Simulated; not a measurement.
# C2H9AlS: the cost of one run

Program: an electronic-structure code, Gaussian basis. Level of theory: PBE0-D4, def2-SVP first, then def2-TZVP. These are calculated values, not measurements.

152 further runs of the same task are left out: 152 set aside as unsound or not needed.

### Step 1. Where the work starts

The guess: 13 atoms, charge 0, spin multiplicity 1.

Atoms are counted from 1 here; the program's logs count them from 0.

Bond lengths: Al1–S2 2.357 Å, Al1–C3 1.985 Å, Al1–C4 1.978 Å, Al1–H5 1.888 Å, Al1–H6 1.784 Å, S2–H7 1.330 Å, C3–H8 1.097 Å, C3–H9 1.099 Å, C3–H10 1.094 Å, C4–H11 1.097 Å, C4–H12 1.095 Å, C4–H13 1.098 Å. Angles: S2–Al1–C3 107.0°, S2–Al1–C4 106.1°, S2–Al1–H5 47.4°, S2–Al1–H6 83.5°, C3–Al1–C4 135.8°, C3–Al1–H5 112.9°, C3–Al1–H6 106.2°, C4–Al1–H5 111.0°, C4–Al1–H6 105.9°, H5–Al1–H6 36.1°, Al1–S2–H7 91.8°, Al1–C3–H8 114.9°, Al1–C3–H9 111.7°, Al1–C3–H10 111.4°, H8–C3–H9 106.2°, H8–C3–H10 106.0°, H9–C3–H10 106.1°, Al1–C4–H11 114.0° and more.

Coordinates:

```xyz
13
charge 0, multiplicity 1
Al   -0.03400   -0.13020   -0.07500
S     1.78910    1.18730   -0.77880
C    -1.34050    1.09490    0.78030
C     0.70570   -1.91940    0.32930
H     0.53120    0.46760   -1.77430
H    -0.43130   -0.14630   -1.81450
H     1.06340    2.29980   -0.71720
H    -0.93550    1.70400    1.59790
H    -1.77010    1.80060    0.05630
H    -2.18510    0.54340    1.20470
H     1.45550   -1.92260    1.12940
H    -0.05600   -2.65000    0.61970
H     1.20750   -2.32900   -0.55780
```

Distances that are to change: Al1–H6 1.78 Å, S2–H5 1.76 Å, Al1–S2 2.36 Å, H5–H6 1.14 Å.

### Step 2. Constrained relaxation of the guess

Contents of hold/in.yaml:

```yaml
crystal:
  periodic: [false, false, false]
  atoms:
    - {symbol: Al, position_ang: [-0.034000, -0.130200, -0.075000]}
    - {symbol: S, position_ang: [1.789100, 1.187300, -0.778800]}
    - {symbol: C, position_ang: [-1.340500, 1.094900, 0.780300]}
    - {symbol: C, position_ang: [0.705700, -1.919400, 0.329300]}
    - {symbol: H, position_ang: [0.531200, 0.467600, -1.774300]}
    - {symbol: H, position_ang: [-0.431300, -0.146300, -1.814500]}
    - {symbol: H, position_ang: [1.063400, 2.299800, -0.717200]}
    - {symbol: H, position_ang: [-0.935500, 1.704000, 1.597900]}
    - {symbol: H, position_ang: [-1.770100, 1.800600, 0.056300]}
    - {symbol: H, position_ang: [-2.185100, 0.543400, 1.204700]}
    - {symbol: H, position_ang: [1.455500, -1.922600, 1.129400]}
    - {symbol: H, position_ang: [-0.056000, -2.650000, 0.619700]}
    - {symbol: H, position_ang: [1.207500, -2.329000, -0.557800]}
basis:
  gaussian: {orbitals: def2-SVP}
hamiltonian: {xc: pbe0, dispersion: d4}
relax: {f_tol: 0.04, max_steps: 150, escape_saddle: false, constraints: [{distance: [0, 5]}, {distance: [1, 4]}, {distance: [0, 1]}, {distance: [4, 5]}]}
```

Command:

```
$ dft run in.yaml --threads 4 --pin off --events-out ev --progress --plain --max-ram 9574MiB
```

**Question.** How long does this run take on 4 threads of Arm Neoverse V1, shared host?

About 15 s.
